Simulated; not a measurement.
**ZrB: the effect of functional**

The system is ZrB.

```xyz
2
Lattice="0.0000 2.3556 2.3556 2.3556 0.0000 2.3556 2.3556 2.3556 0.0000" Properties=species:S:1:pos:R:3 pbc="T T T"
Zr    0.0000    0.0000    0.0000
B     2.3556    2.3556    2.3556
```

The cell isn't the ideal one: volume scaled by 1.04.

Alike in all runs:

| Quantity | Value |
| --- | --- |
| Program | unnamed code |
| Task | single point |
| Potentials or basis | built-in PAW |
| k mesh | 10 × 10 × 10 |
| Occupations | fermi-dirac, width 0.05 eV |
| Spin | no spin polarisation |

| functional | cutoff | pressure (GPa) |
| --- | --- | --- |
| LDA | 420 eV (not typed: the program's choice for these potentials) | 15.2 |
| r2SCAN | 500 eV (not typed: the program's choice for these potentials) | ? |
| PBE | 420 eV (not typed: the program's choice for these potentials) | 24.2 |

Task: What does the run with functional r2SCAN give?

Result: Pressure 25.8 GPa.

Caveats: the PAW data sets come from PBE, with cores solved anew for the run's functional, which leaves a small shift of forces and pressure (some runs).

Timing: 3 timed runs behind this (inputs of 2 atoms) took 0.51 to 1.4 s of wall time each, on 2 threads of Arm Neoverse V1 or Intel Xeon Platinum 8488C (Sapphire Rapids). The hosts were shared with other jobs. The program was a development build.
